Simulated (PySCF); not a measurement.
**C2H7NOSi: core binding energies at several levels of theory**

Aim: compute the core binding energies of C2H7NOSi (`CC(=O)N[SiH3]`) at several levels, and see how far they spread and what each costs.

Computed with PySCF 2.14.0, with density-fitted response routines of our own, on a single molecule in the gas phase. Atoms count from 0, in the outputs and in this text.

## 1. Starting geometry

12 atoms, charge 0, multiplicity 1; geometry from: GFN2-xTB. The atoms were then displaced at random by about 0.01 Å, so the start is not that level's minimum.

Bonds of the start (Å): C0–C1 1.53, C1–O2 1.22, C1–N3 1.32, N3–Si4 1.79, C0–H5 1.10, C0–H6 1.09, C0–H7 1.06, N3–H8 0.97, Si4–H9 1.47, Si4–H10 1.45, Si4–H11 1.46.

## 2. Geometry optimisation at PBE0-D3(BJ)/def2-SVP

What the job is given:

```
{"job": {"xc": "PBE0", "basis": "def2-SVP", "d3": "d3bj", "grid": 1, "shake": 0.01, "kind": "geom"}, "charge": 0, "multiplicity": 1}
C      1.987320     0.249850     0.278280
C      0.462230     0.332460     0.426190
O     -0.127220     1.020980     1.242470
N     -0.237440    -0.414250    -0.413470
Si    -2.007200    -0.260280    -0.176330
H      2.243320     0.637180    -0.718060
H      2.448750     0.896380     1.028540
H      2.326040    -0.746140     0.377840
H      0.185720    -0.983820    -1.080030
H     -2.338760    -0.728600     1.181070
H     -2.525530    -1.161290    -1.191700
H     -2.377540     1.129250    -0.419690
```

Command:

```
OMP_NUM_THREADS=1 python probes_run.py task.json out
```

The driver reads the jobs from task.json and runs them one after another.

Output:

```text
step   0  E = -499.32142566  max force = 0.045710
step   1  E = -499.32822170  max force = 0.008423
step   2  E = -499.32858277  max force = 0.004780
step   3  E = -499.32861906  max force = 0.001398
step   4  E = -499.32864215  max force = 0.000735
step   5  E = -499.32864079  max force = 0.001002
step   6  E = -499.32864693  max force = 0.000102
optimisation converged
```

Wall time 18 s (1 thread of Intel Xeon 6975P-C, shared host); peak memory 0.45 GiB.

Along the way:

```tsv
step	energy from step 0 (eV)	largest force component (eV/Å)
0	0.0000	2.3505
1	-0.1849	0.4331
2	-0.1948	0.2458
3	-0.1957	0.0719
4	-0.1964	0.0378
5	-0.1963	0.0515
6	-0.1965	0.0052
```

Close pairs (by a distance rule), those that changed most:

```tsv
bond	before (Å)	after (Å)	change (Å)
C1–N3	1.324	1.369	+0.045
C0–H7	1.057	1.101	+0.044
Si4–H10	1.453	1.494	+0.041
N3–H8	0.974	1.013	+0.039
Si4–H11	1.458	1.488	+0.030
C0–C1	1.534	1.508	-0.026
N3–Si4	1.792	1.772	-0.020
Si4–H9	1.474	1.488	+0.014
```

The final coordinates are the input of the step that follows.

```tsv
at the end point	value
rotational constants (GHz, main isotopes)	9.788, 2.404, 2.001
dipole moment (D)	3.51
```

## 3. Core-electron binding energies: SCAN, X2C

What the job is given:

```
{"job": {"kind": "xps"}, "charge": 0, "multiplicity": 1}
C      1.959826     0.280035     0.250139
C      0.463836     0.352891     0.426462
O     -0.077175     1.048267     1.266106
N     -0.300660    -0.408387    -0.415575
Si    -2.058260    -0.307154    -0.214630
H      2.245466     0.628579    -0.754438
H      2.440278     0.912971     1.004483
H      2.314901    -0.756230     0.359107
H      0.154787    -0.988479    -1.109870
H     -2.483585    -0.786311     1.128308
H     -2.590566    -1.227722    -1.264318
H     -2.556268     1.072643    -0.464309
```

With the program's defaults for keys left out, this is: delta-SCF UKS SCAN, pcX-2 on the ionised atom, pcseg-1 elsewhere, spin-free X2C.

Output:

```text
ground state, core basis on atom 0 (C), 140 functions
  cycle   1  E = -500.32564745  |g| = 7.90e-01
  cycle   2  E = -499.58965560  |g| = 1.96e+00
  cycle   3  E = -500.42983799  |g| = 3.43e-01
  cycle   4  E = -500.45428110  |g| = 1.13e-01
  cycle   5  E = -500.45681046  |g| = 3.83e-02
  cycle   6  E = -500.45714589  |g| = 7.67e-03
  cycle   7  E = -500.45716027  |g| = 1.04e-03
  cycle   8  E = -500.45716178  |g| = 5.82e-04
  cycle   9  E = -500.45716131  |g| = 8.15e-05
  E(ground) = -500.49991022 Eh
hole in C 1s of atom 0
  cycle   1  E = -489.19861052  |g| = 1.50e+00
  cycle   2  E = -488.45761853  |g| = 1.88e+00
  cycle   3  E = -489.61895772  |g| = 5.82e-01
  cycle   4  E = -489.63557099  |g| = 5.44e-01
  cycle   5  E = -489.74575865  |g| = 1.34e-01
  cycle   6  E = -489.75292511  |g| = 5.67e-02
  cycle   7  E = -489.75431688  |g| = 6.28e-03
  cycle   8  E = -489.75433587  |g| = 4.23e-03
  cycle   9  E = -489.75434651  |g| = 1.30e-03
  cycle  10  E = -489.75434802  |g| = 5.61e-04
  cycle  11  E = -489.75434846  |g| = 1.44e-04
  E(ion) = -489.79580017 Eh   <S^2> = 0.7680   hole on atom = 1.000   binding energy = 291.274 eV
ground state, core basis on atom 1 (C), 140 functions
  cycle   1  E = -500.46325796  |g| = 5.87e-02
  cycle   2  E = -500.46323700  |g| = 2.04e-02
  cycle   3  E = -500.46326267  |g| = 1.77e-02
  cycle   4  E = -500.46334916  |g| = 1.31e-03
  cycle   5  E = -500.46334989  |g| = 7.07e-04
  cycle   6  E = -500.46334994  |g| = 2.08e-04
  E(ground) = -500.50624215 Eh
hole in C 1s of atom 1
  cycle   1  E = -489.11168796  |g| = 1.51e+00
  cycle   2  E = -486.83936044  |g| = 2.44e+00
  cycle   3  E = -489.48545913  |g| = 5.45e-01
  cycle   4  E = -489.46349645  |g| = 6.66e-01
  cycle   5  E = -489.61825754  |g| = 3.25e-01
  cycle   6  E = -489.66401807  |g| = 6.88e-02
  cycle   7  E = -489.66576962  |g| = 2.76e-02
  cycle   8  E = -489.66609194  |g| = 5.91e-03
  cycle   9  E = -489.66611323  |g| = 2.32e-03
  cycle  10  E = -489.66611762  |g| = 1.21e-03
  cycle  11  E = -489.66612234  |g| = 6.49e-04
  cycle  12  E = -489.66612239  |g| = 2.33e-04
  E(ion) = -489.70702877 Eh   <S^2> = 0.7811   hole on atom = 1.000   binding energy = 293.862 eV
ground state, core basis on atom 2 (O), 140 functions
  cycle   1  E = -500.48517572  |g| = 9.79e-02
  cycle   2  E = -500.48367903  |g| = 9.59e-02
  cycle   3  E = -500.48411152  |g| = 8.33e-02
  cycle   4  E = -500.48543521  |g| = 6.54e-03
  cycle   5  E = -500.48544370  |g| = 5.42e-04
  cycle   6  E = -500.48544554  |g| = 2.25e-04
  E(ground) = -500.52579434 Eh
hole in O 1s of atom 2
  cycle   1  E = -479.91026622  |g| = 2.22e+00
  cycle   2  E = -479.31939343  |g| = 2.27e+00
  cycle   3  E = -480.57309513  |g| = 6.40e-01
  cycle   4  E = -480.57588714  |g| = 5.91e-01
  cycle   5  E = -480.74384701  |g| = 7.46e-02
  cycle   6  E = -480.74609777  |g| = 3.50e-02
  cycle   7  E = -480.74672076  |g| = 4.62e-03
  cycle   8  E = -480.74673279  |g| = 2.25e-03
  cycle   9  E = -480.74673620  |g| = 1.22e-03
  cycle  10  E = -480.74673766  |g| = 5.18e-04
  cycle  11  E = -480.74673817  |g| = 2.50e-04
  E(ion) = -480.78838314 Eh   <S^2> = 0.7648   hole on atom = 1.000   binding energy = 537.082 eV
ground state, core basis on atom 3 (N), 140 functions
  cycle   1  E = -500.47092201  |g| = 9.57e-02
  cycle   2  E = -500.46686712  |g| = 1.56e-01
  cycle   3  E = -500.47125728  |g| = 4.63e-02
  cycle   4  E = -500.47164444  |g| = 1.62e-02
  cycle   5  E = -500.47169824  |g| = 1.61e-03
  cycle   6  E = -500.47169766  |g| = 3.02e-04
  E(ground) = -500.51268751 Eh
hole in N 1s of atom 3
  cycle   1  E = -484.86692898  |g| = 1.87e+00
  cycle   2  E = -483.81671406  |g| = 2.34e+00
  cycle   3  E = -485.32891256  |g| = 7.84e-01
  cycle   4  E = -485.40303328  |g| = 6.60e-01
  cycle   5  E = -485.57365124  |g| = 7.84e-02
  cycle   6  E = -485.57581722  |g| = 3.15e-02
  cycle   7  E = -485.57631996  |g| = 5.76e-03
  cycle   8  E = -485.57633833  |g| = 1.76e-03
  cycle   9  E = -485.57633976  |g| = 8.11e-04
  cycle  10  E = -485.57634002  |g| = 3.60e-04
  E(ion) = -485.61544090 Eh   <S^2> = 0.7657   hole on atom = 1.000   binding energy = 405.375 eV
ground state, core basis on atom 4 (Si), 151 functions
  cycle   1  E = -500.55385473  |g| = 2.88e-01
  cycle   2  E = -500.55393773  |g| = 4.06e-02
  cycle   3  E = -500.55387879  |g| = 3.44e-02
  cycle   4  E = -500.55399161  |g| = 2.09e-02
  cycle   5  E = -500.55408174  |g| = 2.63e-03
  cycle   6  E = -500.55408289  |g| = 4.13e-04
  E(ground) = -500.55564580 Eh
hole in Si 1s of atom 4
  cycle   1  E = -431.61315182  |g| = 4.35e+00
  cycle   2  E = -430.98691832  |g| = 2.41e+00
  cycle   3  E = -431.24361758  |g| = 1.61e+00
  cycle   4  E = -432.51452514  |g| = 5.89e-01
  cycle   5  E = -432.59131398  |g| = 3.98e-01
  cycle   6  E = -432.65920234  |g| = 1.09e-01
  cycle   7  E = -432.66405118  |g| = 3.84e-02
  cycle   8  E = -432.66454394  |g| = 1.51e-02
  cycle   9  E = -432.66464570  |g| = 3.30e-03
  cycle  10  E = -432.66465117  |g| = 8.90e-04
  cycle  11  E = -432.66465144  |g| = 2.51e-04
  E(ion) = -432.67401437 Eh   <S^2> = 0.7523   hole on atom = 1.000   binding energy = 1847.153 eV
hole in Si 2p of atom 4
  cycle   1  E = -496.27260427  |g| = 1.23e+00
  cycle   2  E = -495.74555876  |g| = 1.38e+00
  cycle   3  E = -496.34334632  |g| = 7.19e-01
  cycle   4  E = -496.56784394  |g| = 2.28e-01
  cycle   5  E = -496.57943395  |g| = 1.58e-01
  cycle   6  E = -496.59064682  |g| = 2.53e-02
  cycle   7  E = -496.59098019  |g| = 5.58e-03
  cycle   8  E = -496.59099466  |g| = 2.16e-03
  cycle   9  E = -496.59099723  |g| = 6.27e-04
  cycle  10  E = -496.59099735  |g| = 2.38e-04
  E(ion) = -496.60284221 Eh   <S^2> = 0.7518   hole on atom = 1.003   binding energy = 107.561 eV
  2p3/2 = 107.319 eV   2p1/2 = 107.943 eV
```

Run time: 21 s. Hardware: 1 thread of Intel Xeon 6975P-C, shared host; peak memory 0.54 GiB.

The holes in one table. −ε is the ground-state orbital energy:

```tsv
hole	stands for	environment	ΔSCF (eV; 2p as the shell's mean)	−ε (eV)	⟨S²⟩
C1s on C0	C0	methyl carbon α to a carbonyl	291.27	274.0	0.768
C1s on C1	C1	amide carbonyl carbon	293.86	276.5	0.781
O1s on O2	O2	amide-type carbonyl oxygen	537.08	515.9	0.765
N1s on N3	N3	amide-type nitrogen	405.37	386.5	0.766
Si1s on Si4	Si4	silicon bonded to N, 3 H	1847.15	1793.8	0.752
Si2p on Si4	Si4	silicon bonded to N, 3 H	107.53	96.5	0.752
```

With the spin-orbit splitting: Si4 2p3/2 107.32, 2p1/2 107.94 eV. The table gives each 2p level as the mean over the whole 2p shell (two parts 2p3/2, one part 2p1/2), which differs a little from the single hole in the log.

## 4. X-ray photoelectron lines: B3LYP, X2C

Settings changed since step 3:

```diff
@@ -1,2 +1,2 @@
-{"job": {"kind": "xps"}, "charge": 0, "multiplicity": 1}
+{"job": {"kind": "xps", "xc": "B3LYP"}, "charge": 0, "multiplicity": 1}
 C      1.959826     0.280035     0.250139
```

Method: delta-SCF UKS B3LYP, pcX-2 on the ionised atom, pcseg-1 elsewhere, spin-free X2C.

Output:

```text
ground state, core basis on atom 0 (C), 140 functions
  cycle   1  E = -500.44191545  |g| = 8.29e-01
  cycle   2  E = -499.85101386  |g| = 1.87e+00
  cycle   3  E = -500.57109010  |g| = 2.47e-01
  cycle   4  E = -500.58259009  |g| = 9.86e-02
  cycle   5  E = -500.58448963  |g| = 2.62e-02
  cycle   6  E = -500.58464201  |g| = 4.74e-03
  cycle   7  E = -500.58464666  |g| = 7.63e-04
  cycle   8  E = -500.58464676  |g| = 1.60e-04
  E(ground) = -500.58438394 Eh
hole in C 1s of atom 0
  cycle   1  E = -489.32875240  |g| = 1.51e+00
  cycle   2  E = -488.78549808  |g| = 1.77e+00
  cycle   3  E = -489.79711131  |g| = 4.54e-01
  cycle   4  E = -489.81137239  |g| = 4.14e-01
  cycle   5  E = -489.87397215  |g| = 7.46e-02
  cycle   6  E = -489.87608801  |g| = 2.92e-02
  cycle   7  E = -489.87644823  |g| = 3.48e-03
  cycle   8  E = -489.87645490  |g| = 1.59e-03
  cycle   9  E = -489.87645736  |g| = 5.25e-04
  cycle  10  E = -489.87645753  |g| = 1.62e-04
  E(ion) = -489.87619033 Eh   <S^2> = 0.7597   hole on atom = 1.000   binding energy = 291.385 eV
ground state, core basis on atom 1 (C), 140 functions
  cycle   1  E = -500.59019306  |g| = 4.79e-02
  cycle   2  E = -500.59004045  |g| = 3.86e-02
  cycle   3  E = -500.59021745  |g| = 2.49e-02
  cycle   4  E = -500.59031589  |g| = 9.17e-03
  cycle   5  E = -500.59033416  |g| = 8.92e-04
  cycle   6  E = -500.59033440  |g| = 2.06e-04
  E(ground) = -500.59035733 Eh
hole in C 1s of atom 1
  cycle   1  E = -489.24101787  |g| = 1.51e+00
  cycle   2  E = -487.35997855  |g| = 2.33e+00
  cycle   3  E = -489.65475354  |g| = 4.72e-01
  cycle   4  E = -489.67707958  |g| = 5.09e-01
  cycle   5  E = -489.76759907  |g| = 2.09e-01
  cycle   6  E = -489.78548130  |g| = 4.35e-02
  cycle   7  E = -489.78620136  |g| = 1.35e-02
  cycle   8  E = -489.78627863  |g| = 3.28e-03
  cycle   9  E = -489.78628563  |g| = 1.40e-03
  cycle  10  E = -489.78629002  |g| = 7.16e-04
  cycle  11  E = -489.78629195  |g| = 2.87e-04
  E(ion) = -489.78624019 Eh   <S^2> = 0.7657   hole on atom = 1.000   binding energy = 293.995 eV
ground state, core basis on atom 2 (O), 140 functions
  cycle   1  E = -500.61166620  |g| = 7.15e-02
  cycle   2  E = -500.61089619  |g| = 7.39e-02
  cycle   3  E = -500.61150271  |g| = 4.46e-02
  cycle   4  E = -500.61185696  |g| = 4.26e-03
  cycle   5  E = -500.61186160  |g| = 4.43e-04
  E(ground) = -500.61184046 Eh
hole in O 1s of atom 2
  cycle   1  E = -480.04967102  |g| = 2.24e+00
  cycle   2  E = -479.60214906  |g| = 2.23e+00
  cycle   3  E = -480.77842273  |g| = 5.10e-01
  cycle   4  E = -480.78663681  |g| = 4.58e-01
  cycle   5  E = -480.88026149  |g| = 4.93e-02
  cycle   6  E = -480.88111435  |g| = 1.92e-02
  cycle   7  E = -480.88130025  |g| = 1.84e-03
  cycle   8  E = -480.88130124  |g| = 6.69e-04
  cycle   9  E = -480.88130222  |g| = 3.57e-04
  E(ion) = -480.88119286 Eh   <S^2> = 0.7578   hole on atom = 1.000   binding energy = 536.898 eV
ground state, core basis on atom 3 (N), 140 functions
  cycle   1  E = -500.59702069  |g| = 6.38e-02
  cycle   2  E = -500.59591989  |g| = 8.46e-02
  cycle   3  E = -500.59714777  |g| = 2.98e-02
  cycle   4  E = -500.59731320  |g| = 5.07e-03
  cycle   5  E = -500.59731878  |g| = 5.75e-04
  cycle   6  E = -500.59731900  |g| = 1.21e-04
  E(ground) = -500.59735558 Eh
hole in N 1s of atom 3
  cycle   1  E = -485.00219731  |g| = 1.88e+00
  cycle   2  E = -484.19908364  |g| = 2.22e+00
  cycle   3  E = -485.55670186  |g| = 6.24e-01
  cycle   4  E = -485.59452391  |g| = 5.39e-01
  cycle   5  E = -485.70320924  |g| = 5.22e-02
  cycle   6  E = -485.70416750  |g| = 1.85e-02
  cycle   7  E = -485.70434036  |g| = 2.76e-03
  cycle   8  E = -485.70434429  |g| = 7.86e-04
  cycle   9  E = -485.70434379  |g| = 3.87e-04
  E(ion) = -485.70437855 Eh   <S^2> = 0.7587   hole on atom = 1.000   binding energy = 405.259 eV
ground state, core basis on atom 4 (Si), 151 functions
  cycle   1  E = -500.65431310  |g| = 1.67e-01
  cycle   2  E = -500.65434721  |g| = 4.82e-02
  cycle   3  E = -500.65425872  |g| = 4.41e-02
  cycle   4  E = -500.65457421  |g| = 1.80e-02
  cycle   5  E = -500.65463466  |g| = 3.67e-03
  cycle   6  E = -500.65463728  |g| = 4.04e-04
  E(ground) = -500.65471946 Eh
hole in Si 1s of atom 4
  cycle   1  E = -431.75163559  |g| = 4.39e+00
  cycle   2  E = -431.91666091  |g| = 2.09e+00
  cycle   3  E = -432.48219879  |g| = 8.23e-01
  cycle   4  E = -432.70900774  |g| = 5.20e-01
  cycle   5  E = -432.80043675  |g| = 2.18e-01
  cycle   6  E = -432.81981794  |g| = 4.07e-02
  cycle   7  E = -432.82059123  |g| = 1.10e-02
  cycle   8  E = -432.82065700  |g| = 3.06e-03
  cycle   9  E = -432.82066042  |g| = 9.64e-04
  cycle  10  E = -432.82066110  |g| = 1.96e-04
  E(ion) = -432.82075738 Eh   <S^2> = 0.7518   hole on atom = 1.000   binding energy = 1845.856 eV
hole in Si 2p of atom 4
  cycle   1  E = -496.38122271  |g| = 1.22e+00
  cycle   2  E = -496.33086651  |g| = 1.03e+00
  cycle   3  E = -496.65282739  |g| = 3.24e-01
  cycle   4  E = -496.69185796  |g| = 1.63e-01
  cycle   5  E = -496.69984888  |g| = 7.09e-02
  cycle   6  E = -496.70197741  |g| = 1.40e-02
  cycle   7  E = -496.70207349  |g| = 3.19e-03
  cycle   8  E = -496.70207805  |g| = 1.18e-03
  cycle   9  E = -496.70207841  |g| = 2.74e-04
  E(ion) = -496.70216944 Eh   <S^2> = 0.7521   hole on atom = 1.002   binding energy = 107.554 eV
  2p3/2 = 107.312 eV   2p1/2 = 107.932 eV
```

Wall time 25 s (1 thread of Intel Xeon 6975P-C, shared host); peak memory 0.56 GiB.

The holes in one table. −ε is the ground-state orbital energy:

```tsv
hole	stands for	environment	ΔSCF (eV; 2p as the shell's mean)	−ε (eV)	⟨S²⟩
C1s on C0	C0	methyl carbon α to a carbonyl	291.38	277.4	0.760
C1s on C1	C1	amide carbonyl carbon	294.00	279.9	0.766
O1s on O2	O2	amide-type carbonyl oxygen	536.90	520.1	0.758
N1s on N3	N3	amide-type nitrogen	405.26	390.2	0.759
Si1s on Si4	Si4	silicon bonded to N, 3 H	1845.86	1803.3	0.752
Si2p on Si4	Si4	silicon bonded to N, 3 H	107.52	99.1	0.752
```

With the spin-orbit splitting: Si4 2p3/2 107.31, 2p1/2 107.93 eV. The table gives each 2p level as the mean over the whole 2p shell (two parts 2p3/2, one part 2p1/2), which differs a little from the single hole in the log.

## 5. X-ray photoelectron lines: PBE0, X2C

Settings changed since step 4:

```diff
@@ -1,2 +1,2 @@
-{"job": {"kind": "xps", "xc": "B3LYP"}, "charge": 0, "multiplicity": 1}
+{"job": {"kind": "xps", "xc": "PBE0"}, "charge": 0, "multiplicity": 1}
 C      1.959826     0.280035     0.250139
```

Level: delta-SCF UKS PBE0, pcX-2 on the ionised atom, pcseg-1 elsewhere, spin-free X2C.

Output:

```text
ground state, core basis on atom 0 (C), 140 functions
  cycle   1  E = -500.06547660  |g| = 7.73e-01
  cycle   2  E = -499.63738828  |g| = 1.64e+00
  cycle   3  E = -500.18304383  |g| = 1.85e-01
  cycle   4  E = -500.18948203  |g| = 7.47e-02
  cycle   5  E = -500.19058944  |g| = 1.85e-02
  cycle   6  E = -500.19066434  |g| = 3.46e-03
  cycle   7  E = -500.19066814  |g| = 6.25e-04
  cycle   8  E = -500.19066828  |g| = 6.94e-05
  E(ground) = -500.19048621 Eh
hole in C 1s of atom 0
  cycle   1  E = -488.95659511  |g| = 1.51e+00
  cycle   2  E = -488.57255945  |g| = 1.63e+00
  cycle   3  E = -489.43748039  |g| = 4.13e-01
  cycle   4  E = -489.45688765  |g| = 3.50e-01
  cycle   5  E = -489.50173508  |g| = 5.91e-02
  cycle   6  E = -489.50306499  |g| = 2.28e-02
  cycle   7  E = -489.50328764  |g| = 3.01e-03
  cycle   8  E = -489.50329463  |g| = 1.54e-03
  cycle   9  E = -489.50329723  |g| = 5.29e-04
  cycle  10  E = -489.50329702  |g| = 1.38e-04
  E(ion) = -489.50312112 Eh   <S^2> = 0.7626   hole on atom = 1.000   binding energy = 290.818 eV
ground state, core basis on atom 1 (C), 140 functions
  cycle   1  E = -500.19690926  |g| = 6.27e-02
  cycle   2  E = -500.19682508  |g| = 3.35e-02
  cycle   3  E = -500.19687996  |g| = 2.99e-02
  cycle   4  E = -500.19703444  |g| = 8.54e-03
  cycle   5  E = -500.19704883  |g| = 5.84e-04
  cycle   6  E = -500.19704903  |g| = 1.64e-04
  E(ground) = -500.19710836 Eh
hole in C 1s of atom 1
  cycle   1  E = -488.86902963  |g| = 1.52e+00
  cycle   2  E = -487.27804157  |g| = 2.20e+00
  cycle   3  E = -489.29647773  |g| = 4.45e-01
  cycle   4  E = -489.33613134  |g| = 4.24e-01
  cycle   5  E = -489.39865449  |g| = 1.80e-01
  cycle   6  E = -489.41195446  |g| = 2.84e-02
  cycle   7  E = -489.41227726  |g| = 1.01e-02
  cycle   8  E = -489.41232971  |g| = 3.14e-03
  cycle   9  E = -489.41234266  |g| = 1.81e-03
  cycle  10  E = -489.41235126  |g| = 9.47e-04
  cycle  11  E = -489.41235477  |g| = 4.75e-04
  E(ion) = -489.41234169 Eh   <S^2> = 0.7720   hole on atom = 1.000   binding energy = 293.468 eV
ground state, core basis on atom 2 (O), 140 functions
  cycle   1  E = -500.21762229  |g| = 9.38e-02
  cycle   2  E = -500.21696978  |g| = 6.97e-02
  cycle   3  E = -500.21716890  |g| = 6.13e-02
  cycle   4  E = -500.21783682  |g| = 4.57e-03
  cycle   5  E = -500.21784112  |g| = 5.12e-04
  cycle   6  E = -500.21784228  |g| = 1.80e-04
  E(ground) = -500.21788021 Eh
hole in O 1s of atom 2
  cycle   1  E = -479.67178474  |g| = 2.23e+00
  cycle   2  E = -479.36061160  |g| = 2.11e+00
  cycle   3  E = -480.42271156  |g| = 4.61e-01
  cycle   4  E = -480.43945946  |g| = 3.85e-01
  cycle   5  E = -480.50532670  |g| = 4.26e-02
  cycle   6  E = -480.50596452  |g| = 1.47e-02
  cycle   7  E = -480.50607450  |g| = 1.81e-03
  cycle   8  E = -480.50607652  |g| = 7.26e-04
  cycle   9  E = -480.50607654  |g| = 3.80e-04
  E(ion) = -480.50605125 Eh   <S^2> = 0.7592   hole on atom = 1.000   binding energy = 536.386 eV
ground state, core basis on atom 3 (N), 140 functions
  cycle   1  E = -500.20308159  |g| = 8.69e-02
  cycle   2  E = -500.20157980  |g| = 1.01e-01
  cycle   3  E = -500.20324478  |g| = 4.06e-02
  cycle   4  E = -500.20356485  |g| = 2.52e-03
  cycle   5  E = -500.20356675  |g| = 6.46e-04
  cycle   6  E = -500.20356693  |g| = 1.14e-04
  E(ground) = -500.20364194 Eh
hole in N 1s of atom 3
  cycle   1  E = -484.62277325  |g| = 1.88e+00
  cycle   2  E = -483.99716979  |g| = 2.09e+00
  cycle   3  E = -485.20315006  |g| = 5.71e-01
  cycle   4  E = -485.24384637  |g| = 4.68e-01
  cycle   5  E = -485.32581654  |g| = 4.53e-02
  cycle   6  E = -485.32656016  |g| = 1.44e-02
  cycle   7  E = -485.32666431  |g| = 2.26e-03
  cycle   8  E = -485.32666814  |g| = 7.73e-04
  cycle   9  E = -485.32666858  |g| = 4.04e-04
  E(ion) = -485.32670577 Eh   <S^2> = 0.7607   hole on atom = 1.000   binding energy = 404.822 eV
ground state, core basis on atom 4 (Si), 151 functions
  cycle   1  E = -500.25928575  |g| = 2.10e-01
  cycle   2  E = -500.25922534  |g| = 4.57e-02
  cycle   3  E = -500.25892940  |g| = 5.62e-02
  cycle   4  E = -500.25953241  |g| = 1.37e-02
  cycle   5  E = -500.25956730  |g| = 3.10e-03
  cycle   6  E = -500.25956865  |g| = 2.93e-04
  E(ground) = -500.25966801 Eh
hole in Si 1s of atom 4
  cycle   1  E = -431.38859403  |g| = 4.38e+00
  cycle   2  E = -431.77170105  |g| = 1.90e+00
  cycle   3  E = -432.26560376  |g| = 6.23e-01
  cycle   4  E = -432.40120950  |g| = 3.66e-01
  cycle   5  E = -432.44722776  |g| = 1.58e-01
  cycle   6  E = -432.45726172  |g| = 2.69e-02
  cycle   7  E = -432.45759638  |g| = 7.67e-03
  cycle   8  E = -432.45762688  |g| = 2.69e-03
  cycle   9  E = -432.45763016  |g| = 6.11e-04
  cycle  10  E = -432.45763053  |g| = 1.53e-04
  E(ion) = -432.45775192 Eh   <S^2> = 0.7519   hole on atom = 1.000   binding energy = 1844.984 eV
hole in Si 2p of atom 4
  cycle   1  E = -495.99989159  |g| = 1.22e+00
  cycle   2  E = -496.03444475  |g| = 9.20e-01
  cycle   3  E = -496.29039913  |g| = 2.49e-01
  cycle   4  E = -496.31351176  |g| = 1.29e-01
  cycle   5  E = -496.31861231  |g| = 5.57e-02
  cycle   6  E = -496.31990763  |g| = 1.05e-02
  cycle   7  E = -496.31996211  |g| = 2.25e-03
  cycle   8  E = -496.31996422  |g| = 9.93e-04
  cycle   9  E = -496.31996507  |g| = 2.50e-04
  E(ion) = -496.32007778 Eh   <S^2> = 0.7526   hole on atom = 1.002   binding energy = 107.202 eV
  2p3/2 = 106.960 eV   2p1/2 = 107.577 eV
```

It took 25 s on 1 thread of Intel Xeon 6975P-C, shared host; peak memory 0.56 GiB.

Binding energies by hole, beside the orbital energy of the ground state; the difference holds orbital relaxation and, for a density functional, its self-interaction error:

```tsv
hole	stands for	environment	ΔSCF (eV; 2p as the shell's mean)	−ε (eV)	⟨S²⟩
C1s on C0	C0	methyl carbon α to a carbonyl	290.82	278.7	0.763
C1s on C1	C1	amide carbonyl carbon	293.47	281.3	0.772
O1s on O2	O2	amide-type carbonyl oxygen	536.39	522.3	0.759
N1s on N3	N3	amide-type nitrogen	404.82	392.1	0.761
Si1s on Si4	Si4	silicon bonded to N, 3 H	1844.98	1807.0	0.752
Si2p on Si4	Si4	silicon bonded to N, 3 H	107.17	99.9	0.753
```

With the spin-orbit splitting: Si4 2p3/2 106.96, 2p1/2 107.58 eV. The table gives each 2p level as the mean over the whole 2p shell (two parts 2p3/2, one part 2p1/2), which differs a little from the single hole in the log.

(Part 1 of 3 ends here.)
